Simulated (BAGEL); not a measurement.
**CuNH4S (Cu(NH3)(SH)): HF/3-21G (density fitting with qzvpp-jkfit)**

Aim: the energy change on altering one bond length of CuNH4S (Cu(NH3)(SH)) at HF/3-21G (density fitting with qzvpp-jkfit), from 2 runs. 

The calculation is run with BAGEL 1.2.2.

5 further runs of the same task are left out: 4 that didn't finish, 1 set aside as unsound or not needed.

### 1 The molecule

CuNH4S: 7 atoms, total charge 0, spin state singlet. As SMILES, `[NH3]->[Cu][SH]`. The shape comes from GFN2-xTB, which is rough for such elements, and wasn't checked as a minimum. This is one conformer, not always the lowest.

Bond lengths: Cu1–N2 1.922 Å, Cu1–S6 2.154 Å, N2–H3 1.016 Å, N2–H4 1.017 Å, N2–H5 1.017 Å, S6–H7 1.322 Å. Angles: N2–Cu1–S6 176.3°, Cu1–N2–H3 108.4°, Cu1–N2–H4 109.9°, Cu1–N2–H5 110.0°, Cu1–S6–H7 96.6°, H3–N2–H4 109.5°, H3–N2–H5 109.4°, H4–N2–H5 109.6°.

### 2 A single-point energy at HF/3-21G (density fitting with qzvpp-jkfit)

job.json

```json
{ "bagel": [

{
  "title": "molecule",
  "basis": "3-21g.json",
  "df_basis": "qzvpp-jkfit",
  "angstrom": "true",
  "geometry": [
    { "atom": "Cu", "xyz": [       0.124220,       0.057130,      -0.597190 ] },
    { "atom": "N", "xyz": [       0.150950,       0.051870,       1.324490 ] },
    { "atom": "H", "xyz": [       1.020680,       0.476340,       1.635230 ] },
    { "atom": "H", "xyz": [       0.098490,      -0.903470,       1.668650 ] },
    { "atom": "H", "xyz": [      -0.634620,       0.587300,       1.685380 ] },
    { "atom": "S", "xyz": [       0.223510,       0.112160,      -2.748300 ] },
    { "atom": "H", "xyz": [      -0.983220,      -0.381330,      -2.968250 ] }
  ]
},

{ "title": "hf" },

{ "title": "print", "file": "orbitals.molden", "orbitals": "true" }

]}
```

The basis set 3-21G is read from a file made from the Basis Set Exchange's data (not shown).

Run with:

```
BAGEL_NUM_THREADS=1 BAGEL job.json > job.out
```

Standard output:

```text
* using 1 threads per process

  ===============================================================
  ===============================================================

  *** Geometry ***

  { "atom" : "Cu", "xyz" : [      0.234742,      0.107960,     -1.128526 ] },
  { "atom" : "N", "xyz" : [      0.285254,      0.098020,      2.502923 ] },
  { "atom" : "H", "xyz" : [      1.928806,      0.900152,      3.090137 ] },
  { "atom" : "H", "xyz" : [      0.186119,     -1.707311,      3.153291 ] },
  { "atom" : "H", "xyz" : [     -1.199258,      1.109836,      3.184907 ] },
  { "atom" : "S", "xyz" : [      0.422373,      0.211952,     -5.193534 ] },
  { "atom" : "H", "xyz" : [     -1.858017,     -0.720609,     -5.609180 ] },

  Number of auxiliary basis functions:      541

  Since a DF basis is specified, we compute 2- and 3-index integrals:
    o Being stored without compression. Storage requirement is 0.014 GB

  Number of basis functions:       57
  Number of electrons      :       56

    * METHOD: MOLECULE                             0.24

  *** RHF ***

  === Nuclear Repulsion ===
   234.0348012858

      * DIIS with orbital gradients will be used.

  === RHF iteration (3-21g.json) ===
      0      -2082.44029219          0.03897276           0.06
      1      -2065.79968496          0.17710469           0.06
      2      -2082.70337455          0.01469558           0.06
      3      -2082.78561155          0.00647215           0.06
      4      -2082.80658896          0.00307754           0.06
      5      -2082.81728071          0.00108387           0.06
      6      -2082.81910019          0.00058069           0.06
      7      -2082.81929076          0.00017493           0.06
      8      -2082.81931058          0.00002245           0.06
      9      -2082.81931144          0.00001240           0.06
     10      -2082.81931164          0.00000707           0.06
     11      -2082.81931171          0.00000454           0.06
     12      -2082.81931176          0.00000271           0.06
     13      -2082.81931177          0.00000117           0.06
     14      -2082.81931177          0.00000077           0.06
     15      -2082.81931178          0.00000032           0.06
     16      -2082.81931178          0.00000015           0.06
     17      -2082.81931178          0.00000004           0.05
     18      -2082.81931178          0.00000002           0.05
     19      -2082.81931178          0.00000001           0.05
     20      -2082.81931178          0.00000001           0.05
    * SCF iteration converged.

    * Permanent dipole moment:
           (    0.409052,     0.197906,    -3.924064) a.u.

    * METHOD: HF                                   1.38

    * METHOD: PRINT                                0.01

  ===============================================================
```

Wall time 1.8 s (1 thread of Arm Neoverse V1, shared host); peak memory 0.096 GiB.

### 3 The distorted shape at the same level

calc.json

```json
{ "bagel": [

{
  "title": "molecule",
  "basis": "3-21g.json",
  "df_basis": "qzvpp-jkfit",
  "angstrom": true,
  "geometry": [
    { "atom": "Cu", "xyz": [    0.102836,    0.061338,   -2.134562 ] },
    { "atom": "N", "xyz": [    0.150950,    0.051870,    1.324490 ] },
    { "atom": "H", "xyz": [    1.020680,    0.476340,    1.635230 ] },
    { "atom": "H", "xyz": [    0.098490,   -0.903470,    1.668650 ] },
    { "atom": "H", "xyz": [   -0.634620,    0.587300,    1.685380 ] },
    { "atom": "S", "xyz": [    0.202126,    0.116368,   -4.285672 ] },
    { "atom": "H", "xyz": [   -1.004604,   -0.377122,   -4.505622 ] }
  ]
},
{
  "title": "hf",
  "charge": 0
},
{
  "title": "print",
  "file": "orbitals.molden",
  "orbitals": true
}

]}
```

The basis set 3-21G is read from a file made from the Basis Set Exchange's data (not shown).

Run with:

```
BAGEL_NUM_THREADS=1 BAGEL calc.json > calc.out
```

Standard output:

```text
* using 1 threads per process

  ===============================================================
  ===============================================================

  *** Geometry ***

  { "atom" : "Cu", "xyz" : [      0.194332,      0.115912,     -4.033738 ] },
  { "atom" : "N", "xyz" : [      0.285254,      0.098020,      2.502923 ] },
  { "atom" : "H", "xyz" : [      1.928806,      0.900152,      3.090137 ] },
  { "atom" : "H", "xyz" : [      0.186119,     -1.707311,      3.153291 ] },
  { "atom" : "H", "xyz" : [     -1.199258,      1.109836,      3.184907 ] },
  { "atom" : "S", "xyz" : [      0.381963,      0.219904,     -8.098746 ] },
  { "atom" : "H", "xyz" : [     -1.898426,     -0.712657,     -8.514392 ] },

  Number of auxiliary basis functions:      541

  Since a DF basis is specified, we compute 2- and 3-index integrals:
    o Being stored without compression. Storage requirement is 0.014 GB

  Number of basis functions:       57
  Number of electrons      :       56

    * METHOD: MOLECULE                             0.23

  *** RHF ***

  === Nuclear Repulsion ===
   196.5150063640

      * DIIS with orbital gradients will be used.

  === RHF iteration (3-21g.json) ===
      0      -2082.38434968          0.04011362           0.06
      1      -2080.99017383          0.09239515           0.05
      2      -2082.69535073          0.00752451           0.05
      3      -2082.72071392          0.00350618           0.05
      4      -2082.72628569          0.00192086           0.05
      5      -2082.73182771          0.00115922           0.05
      6      -2082.73476972          0.00066118           0.05
      7      -2082.73560729          0.00027948           0.06
      8      -2082.73564283          0.00016384           0.05
      9      -2082.73566024          0.00002968           0.05
     10      -2082.73566183          0.00002615           0.05
     11      -2082.73566219          0.00001190           0.05
     12      -2082.73566246          0.00000990           0.05
     13      -2082.73566276          0.00000751           0.05
     14      -2082.73566300          0.00000503           0.06
     15      -2082.73566313          0.00000322           0.05
     16      -2082.73566316          0.00000185           0.06
     17      -2082.73566317          0.00000147           0.06
     18      -2082.73566317          0.00000044           0.06
     19      -2082.73566317          0.00000027           0.06
     20      -2082.73566317          0.00000014           0.06
     21      -2082.73566317          0.00000011           0.06
     22      -2082.73566317          0.00000008           0.05
     23      -2082.73566317          0.00000007           0.06
     24      -2082.73566317          0.00000005           0.05
     25      -2082.73566317          0.00000002           0.06
     26      -2082.73566317          0.00000001           0.05
     27      -2082.73566317          0.00000000           0.06
    * SCF iteration converged.

    * Permanent dipole moment:
           (    0.434008,     0.205402,    -3.733708) a.u.

    * METHOD: HF                                   1.72

    * METHOD: PRINT                                0.01

  ===============================================================
```

Wall time 2.1 s (1 thread of Arm Neoverse V1, shared host); peak memory 0.096 GiB.

### 4 What came out

Level: HF/3-21G (density fitting with qzvpp-jkfit).

| quantity | value |
| --- | --- |
| first shape: total energy | -2082.81931 Eh |
| first shape: dipole moment | 10.04 D |
| first shape: HOMO energy | -7.72 eV |
| first shape: LUMO energy | 1.96 eV |
| first shape: HOMO–LUMO gap | 9.68 eV |
| distorted shape: total energy | -2082.73566 Eh |
| distorted shape: dipole moment | 9.57 D |
| distorted shape: HOMO energy | -8.32 eV |
| distorted shape: LUMO energy | 1.60 eV |
| distorted shape: HOMO–LUMO gap | 9.93 eV |
| energy change with the Cu1–N2 bond stretched from 1.922 to 3.459 Å | 2.276 eV |

What this shows: With the Cu1–N2 bond stretched from 1.922 to 3.459 Å the energy rises by 2.28 eV (52 kcal/mol). The first shape isn't relaxed at this level, so the change isn't measured from a minimum. 
